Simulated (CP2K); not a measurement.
**C2H7AlFNO (SMILES C[C](O)(F)[AlH][NH2]) at MNDOD**

Aim: the vertical singlet–triplet gap of C2H7AlFNO at MNDOD, from 2 runs. 

The calculation is run with CP2K 2026.2.

## 1. The molecule

C2H7AlFNO has 13 atoms, charge 0, and is taken as a singlet. SMILES: `C[C](O)(F)[AlH][NH2]`. Geometry: a rough force-field guess. This is one conformer, not always the lowest.

Bond lengths: C1–C2 1.556 Å, C2–O3 1.381 Å, C2–F4 1.422 Å, C2–Al5 1.999 Å, Al5–N6 1.937 Å, C1–H7 1.066 Å, C1–H8 1.092 Å, C1–H9 1.176 Å, O3–H10 1.027 Å, Al5–H11 1.581 Å, N6–H12 1.018 Å, N6–H13 1.020 Å. Some angles: C1–C2–O3 109.9°, C1–C2–F4 109.1°, C1–C2–Al5 113.0°, O3–C2–F4 107.8°, O3–C2–Al5 107.6°, F4–C2–Al5 109.3°, C2–Al5–N6 119.6°, C2–C1–H7 111.0°, C2–C1–H8 106.6°, C2–C1–H9 106.8°.

## 2. Energy and forces at MNDOD

Contents of cp2k_ase.py:

```python
import numpy as np
from ase import Atoms
from ase.calculators.cp2k import CP2K

atoms = Atoms(['C', 'C', 'O', 'F', 'Al', 'N', 'H', 'H', 'H', 'H', 'H', 'H', 'H'],
              positions=[(0.283900, -1.727300, 0.716100),
                         (0.645800, -0.466300, -0.120400),
                         (1.457000, 0.371400, 0.618600),
                         (1.372200, -0.866200, -1.276100),
                         (-0.959100, 0.586600, -0.679100),
                         (-1.133200, 2.432800, -0.118800),
                         (1.160400, -2.271100, 0.986700),
                         (-0.404300, -2.318200, 0.107700),
                         (-0.278200, -1.347700, 1.677000),
                         (2.366300, -0.093100, 0.731000),
                         (-2.111400, -0.087800, -1.525400),
                         (-1.991300, 2.788400, -0.534800),
                         (-0.387600, 2.963900, -0.567900)])
atoms.set_cell([12.5, 13.3, 11.2])
atoms.center()
template = """
&FORCE_EVAL
 METHOD QS
 &DFT
  &QS
   METHOD MNDOD
   EPS_DEFAULT 1.0E-10
   &SE
    &COULOMB
     CUTOFF [angstrom] 50
     RC_RANGE [angstrom] 0
    &END COULOMB
    &EXCHANGE
     CUTOFF [angstrom] 50
     RC_RANGE [angstrom] 0
    &END EXCHANGE
   &END SE
  &END QS
  &POISSON
   PERIODIC NONE
   POISSON_SOLVER ANALYTIC
  &END POISSON
  &SCF
   SCF_GUESS ATOMIC
   EPS_SCF 1.0E-07
   MAX_SCF 80
   &DIAGONALIZATION
    ALGORITHM STANDARD
   &END DIAGONALIZATION
   &MIXING
    METHOD DIRECT_P_MIXING
    ALPHA 0.4
   &END MIXING
  &END SCF
  &PRINT
   &MOMENTS
    PERIODIC F
    REFERENCE COM
    MAX_MOMENT 1
   &END MOMENTS
   &MO ON
    ENERGIES T
    OCCUPATION_NUMBERS T
    NDIGITS 6
    &EACH
     QS_SCF 0
    &END EACH
    ADD_LAST NUMERIC
   &END MO
   &HIRSHFELD OFF
   &END HIRSHFELD
  &END PRINT
 &END DFT
 &SUBSYS
 &END SUBSYS
&END FORCE_EVAL
"""
cp2k = CP2K(command="cp2k.psmp -s", label="job", inp=template, basis_set=None, basis_set_file=None, potential_file=None, pseudo_potential=None, xc=None, cutoff=None, max_scf=None, charge=None, uks=False,
            force_eval_method=None, print_level="LOW", poisson_solver=None, stress_tensor=False)
atoms.calc = cp2k
e = atoms.get_potential_energy()
f = atoms.get_forces()
print(f"energy = {e:.6f} eV")
print("forces (eV/angstrom):")
for s, v in zip(atoms.get_chemical_symbols(), f):
    print(f"{s:2s} {v[0]:10.5f} {v[1]:10.5f} {v[2]:10.5f}")
```

Command:

```console
$ OMP_NUM_THREADS=1 python cp2k_ase.py
```

The program printed:

```text
energy = -1414.111470 eV
forces (eV/angstrom):
C    -2.24562    1.72264    1.24727
C     0.23356   -0.68227   -2.13773
O     4.40305   -0.96914    0.42794
F    -1.08298    0.85764    1.34085
Al   -1.54075    0.61344   -0.51841
N     0.08714   -1.73413   -1.71530
H     1.04511   -1.14294    0.62301
H    -0.47762   -0.83483   -0.03207
H     0.90870   -0.96547   -1.46287
H    -2.72196    2.01865    0.10762
H     1.42971    0.73067    1.13802
H     0.06954    0.24425    0.39259
H    -0.10787    0.14149    0.58910
```

job.out:

```text
CP2K| version string:                                       CP2K version 2026.2
 CP2K| Input file name                                                   job.inp

 GLOBAL| Basis set file name                                           BASIS_SET
 GLOBAL| Potential file name                                           POTENTIAL
 GLOBAL| Coordinate file name                                      __STD_INPUT__
 GLOBAL| Method name                                                        CP2K
 GLOBAL| Project name                                                        job
 GLOBAL| Run type                                                   ENERGY_FORCE
 GLOBAL| FFT library                                                       FFTW3
 GLOBAL| Diagonalization library                                       ScaLAPACK
 GLOBAL| Global print level                                                  LOW
 GLOBAL| Total number of message passing processes                             1
 GLOBAL| Number of threads for this process                                    1
 GLOBAL| CPU model name                                 Intel(R) Xeon(R) 6975P-C

 GENERATE|  Preliminary Number of Bonds generated:                             0
 GENERATE|  Achieved consistency in connectivity generation.

 *** WARNING in qs_kind_types.F:2264 :: Information provided in the input ***
 *** file regarding BASIS for KIND <C> will be ignored!                   ***

 *** WARNING in qs_kind_types.F:2264 :: Information provided in the input ***
 *** file regarding BASIS for KIND <O> will be ignored!                   ***

 *** WARNING in qs_kind_types.F:2264 :: Information provided in the input ***
 *** file regarding BASIS for KIND <F> will be ignored!                   ***

 *** WARNING in qs_kind_types.F:2264 :: Information provided in the input ***
 *** file regarding BASIS for KIND <Al> will be ignored!                  ***

 *** WARNING in qs_kind_types.F:2264 :: Information provided in the input ***
[... 2 lines left out ...]
 *** WARNING in qs_kind_types.F:2264 :: Information provided in the input ***
[... 54 lines left out ...]
  Step     Update method      Time    Convergence         Total energy    Change
[... 22 lines left out ...]
  *** SCF run converged in    20 steps ***
[... 6 lines left out ...]
  Total energy [eV]:                                        -1414.11147041204913
[... 2 lines left out ...]
  Heat of formation [kcal/mol]:                              -110.75015190481250
[... 12 lines left out ...]
 SE_DIPOLE| Dipole type                                             non-periodic
 SE_DIPOLE| Moment [a.u.]           0.08140247       0.09132467      -0.10408466
 SE_DIPOLE| Moment [Debye]          0.20690443       0.23212413      -0.26455679
 SE_DIPOLE| Derivative [a.u.]       0.00000000       0.00000000       0.00000000

 ENERGY| Total FORCE_EVAL ( QS ) energy [hartree]            -51.967642581740151

 -------------------------------------------------------------------------------
 -                                                                             -
 -                                T I M I N G                                  -
 -                                                                             -
 -------------------------------------------------------------------------------
 SUBROUTINE                       CALLS  ASD         SELF TIME        TOTAL TIME
                                MAXIMUM       AVERAGE  MAXIMUM  AVERAGE  MAXIMUM
 CP2K                                 1  1.0    0.041    0.041    0.079    0.079
 qs_forces                            1  2.0    0.000    0.000    0.029    0.029
 qs_energies                          1  3.0    0.000    0.000    0.026    0.026
 scf_env_do_scf                       1  4.0    0.000    0.000    0.024    0.024
 scf_env_do_scf_inner_loop           20  5.0    0.001    0.001    0.024    0.024
 qs_scf_new_mos                      20  6.0    0.000    0.000    0.017    0.017
 calculate_dm_sparse                 20  7.0    0.000    0.000    0.007    0.007
 cp_dbcsr_plus_fm_fm_t               20  8.0    0.000    0.000    0.007    0.007
 rebuild_ks_matrix                   21  6.9    0.000    0.000    0.007    0.007
 build_se_fock_matrix                21  7.9    0.000    0.000    0.007    0.007
 qs_ks_update_qs_env                 20  6.0    0.000    0.000    0.006    0.006
 dbcsr_multiply_generic              20  9.0    0.000    0.000    0.006    0.006
 read_input                           1  2.0    0.003    0.003    0.005    0.005
 build_fock_matrix_coulomb           21  8.9    0.002    0.002    0.004    0.004
 eigensolver_simple                  20  7.0    0.000    0.000    0.004    0.004
 -------------------------------------------------------------------------------

 -------------------------------------------------------------------------------
```

Run time: 1.2 s. Hardware: 1 thread of Intel Xeon 6975P-C (Granite Rapids), shared host; peak memory 0.18 GiB.

## 3. The triplet

Contents of calc.py:

```python
import numpy as np
from ase import Atoms
from ase.calculators.cp2k import CP2K

atoms = Atoms(['C', 'C', 'O', 'F', 'Al', 'N', 'H', 'H', 'H', 'H', 'H', 'H', 'H'],
              positions=[(0.283900, -1.727300, 0.716100),
                         (0.645800, -0.466300, -0.120400),
                         (1.457000, 0.371400, 0.618600),
                         (1.372200, -0.866200, -1.276100),
                         (-0.959100, 0.586600, -0.679100),
                         (-1.133200, 2.432800, -0.118800),
                         (1.160400, -2.271100, 0.986700),
                         (-0.404300, -2.318200, 0.107700),
                         (-0.278200, -1.347700, 1.677000),
                         (2.366300, -0.093100, 0.731000),
                         (-2.111400, -0.087800, -1.525400),
                         (-1.991300, 2.788400, -0.534800),
                         (-0.387600, 2.963900, -0.567900)])
atoms.set_cell([12.5, 13.3, 11.2])
atoms.center()
cp2k_input = """
&FORCE_EVAL
    METHOD QS
    &DFT
        MULTIPLICITY 3
        UKS T
        ! Quickstep
        &QS
            METHOD MNDOD
            EPS_DEFAULT 1.0E-10
            &SE
                &COULOMB
                    CUTOFF [angstrom] 50
                    RC_RANGE [angstrom] 0
                &END COULOMB
                &EXCHANGE
                    CUTOFF [angstrom] 50
                    RC_RANGE [angstrom] 0
                &END EXCHANGE
            &END SE
        &END QS
        &POISSON
            PERIODIC NONE
            POISSON_SOLVER ANALYTIC
        &END POISSON
        &SCF
            SCF_GUESS ATOMIC
            EPS_SCF 1.0E-07
            MAX_SCF 150
            ADDED_MOS 2
            &DIAGONALIZATION
                ALGORITHM STANDARD
            &END DIAGONALIZATION
            &MIXING
                METHOD DIRECT_P_MIXING
                ALPHA 0.4
            &END MIXING
        &END SCF
        ! extra output
        &PRINT
            &MOMENTS
                PERIODIC F
                REFERENCE COM
                MAX_MOMENT 1
            &END MOMENTS
            &MO ON
                ENERGIES T
                OCCUPATION_NUMBERS T
                NDIGITS 6
                &EACH
                    QS_SCF 0
                &END EACH
                ADD_LAST NUMERIC
            &END MO
            &HIRSHFELD OFF
            &END HIRSHFELD
        &END PRINT
    &END DFT
    ! atoms, cell and kinds
    &SUBSYS
    &END SUBSYS
&END FORCE_EVAL
"""
cp2k = CP2K(command="cp2k.psmp -s", label="molecule", inp=cp2k_input, basis_set=None, basis_set_file=None, potential_file=None, pseudo_potential=None, xc=None, cutoff=None, max_scf=None, charge=None, uks=False,
            force_eval_method=None, print_level="LOW", poisson_solver=None, stress_tensor=False)
atoms.calc = cp2k
print("E / eV:", round(atoms.get_potential_energy(), 6))
forces = atoms.get_forces()
print(np.array2string(forces, precision=5, suppress_small=True))
print("largest force / (eV/A): %.4f" % np.linalg.norm(forces, axis=1).max())
```

Command:

```console
$ OMP_NUM_THREADS=1 python calc.py
```

The program printed:

```text
E / eV: -1409.332165
[[-4.02793  1.33056  1.7445 ]
 [ 5.96227 -1.97396 -1.83192]
 [ 2.66718 -1.68416 -0.18565]
 [-1.9563   1.45318  2.24865]
 [-4.26957  1.82056 -1.14284]
 [ 0.59927 -1.00809 -0.76761]
 [ 1.32259 -0.84189  0.39497]
 [-0.47591 -0.82182 -0.06968]
 [ 0.91304 -0.9675  -1.44902]
 [-2.27808  2.24894 -0.27576]
 [ 1.70825  0.29223  0.88532]
 [ 0.05932  0.03853  0.19034]
 [-0.22414  0.11342  0.25869]]
largest force / (eV/A): 6.5423
```

molecule.out:

```text
CP2K| version string:                                       CP2K version 2026.2
 CP2K| Input file name                                              molecule.inp

 GLOBAL| Basis set file name                                           BASIS_SET
 GLOBAL| Potential file name                                           POTENTIAL
 GLOBAL| Coordinate file name                                      __STD_INPUT__
 GLOBAL| Method name                                                        CP2K
 GLOBAL| Project name                                                   molecule
 GLOBAL| Run type                                                   ENERGY_FORCE
 GLOBAL| FFT library                                                       FFTW3
 GLOBAL| Diagonalization library                                       ScaLAPACK
 GLOBAL| Global print level                                                  LOW
 GLOBAL| Total number of message passing processes                             1
 GLOBAL| Number of threads for this process                                    1
 GLOBAL| CPU model name                                 Intel(R) Xeon(R) 6975P-C

 GENERATE|  Preliminary Number of Bonds generated:                             0
 GENERATE|  Achieved consistency in connectivity generation.

 *** WARNING in qs_kind_types.F:2264 :: Information provided in the input ***
 *** file regarding BASIS for KIND <C> will be ignored!                   ***

 *** WARNING in qs_kind_types.F:2264 :: Information provided in the input ***
 *** file regarding BASIS for KIND <O> will be ignored!                   ***

 *** WARNING in qs_kind_types.F:2264 :: Information provided in the input ***
 *** file regarding BASIS for KIND <F> will be ignored!                   ***

 *** WARNING in qs_kind_types.F:2264 :: Information provided in the input ***
 *** file regarding BASIS for KIND <Al> will be ignored!                  ***

 *** WARNING in qs_kind_types.F:2264 :: Information provided in the input ***
[... 2 lines left out ...]
 *** WARNING in qs_kind_types.F:2264 :: Information provided in the input ***
[... 63 lines left out ...]
  Step     Update method      Time    Convergence         Total energy    Change
[... 104 lines left out ...]
  *** SCF run converged in   102 steps ***
[... 6 lines left out ...]
  Total energy [eV]:                                        -1409.33216527013064
[... 2 lines left out ...]
  Heat of formation [kcal/mol]:                                -0.53674834417135
[... 25 lines left out ...]
 SE_DIPOLE| Dipole type                                             non-periodic
 SE_DIPOLE| Moment [a.u.]          -1.90945868       1.71015886      -0.81154356
 SE_DIPOLE| Moment [Debye]         -4.85335939       4.34678982      -2.06273779
 SE_DIPOLE| Derivative [a.u.]       0.00000000       0.00000000       0.00000000

 ENERGY| Total FORCE_EVAL ( QS ) energy [hartree]            -51.792006341881432

 -------------------------------------------------------------------------------
 -                                                                             -
 -                                T I M I N G                                  -
 -                                                                             -
 -------------------------------------------------------------------------------
 SUBROUTINE                       CALLS  ASD         SELF TIME        TOTAL TIME
                                MAXIMUM       AVERAGE  MAXIMUM  AVERAGE  MAXIMUM
 CP2K                                 1  1.0    0.036    0.036    0.287    0.287
 qs_forces                            1  2.0    0.000    0.000    0.241    0.241
 qs_energies                          1  3.0    0.000    0.000    0.237    0.237
 scf_env_do_scf                       1  4.0    0.000    0.000    0.235    0.235
 scf_env_do_scf_inner_loop          102  5.0    0.004    0.004    0.235    0.235
 qs_scf_new_mos                     102  6.0    0.001    0.001    0.172    0.172
 calculate_dm_sparse                204  7.0    0.001    0.001    0.091    0.091
 cp_dbcsr_plus_fm_fm_t              204  8.0    0.001    0.001    0.090    0.090
 dbcsr_multiply_generic             204  9.0    0.004    0.004    0.068    0.068
 qs_ks_update_qs_env                102  6.0    0.000    0.000    0.052    0.052
 rebuild_ks_matrix                  103  7.0    0.000    0.000    0.051    0.051
 build_se_fock_matrix               103  8.0    0.001    0.001    0.051    0.051
 make_m2s                           408 10.0    0.002    0.002    0.037    0.037
 build_fock_matrix_coulomb          103  9.0    0.012    0.012    0.036    0.036
 eigensolver_simple                 204  7.0    0.003    0.003    0.035    0.035
 -------------------------------------------------------------------------------

 -------------------------------------------------------------------------------
```

Wall time 1.4 s (1 thread of Intel Xeon 6975P-C (Granite Rapids), shared host); peak memory 0.19 GiB.

## 4. What came out

At MNDOD:

| quantity | value |
| --- | --- |
| singlet: total energy | -51.96764 Eh |
| singlet: dipole moment | 0.41 D |
| singlet: HOMO energy | -10.75 eV |
| singlet: heat of formation | -110.8 kcal/mol |
| triplet: total energy | -51.79201 Eh |
| triplet: dipole moment | 6.83 D |
| triplet: HOMO energy (highest over α and β) | -5.97 eV |
| triplet: LUMO energy (lowest over α and β) | -4.71 eV |
| triplet: heat of formation | -0.5 kcal/mol |
| vertical energy of the triplet above the singlet | 4.779 eV |

At this shape the triplet lies 4.78 eV (110 kcal/mol) above the singlet.
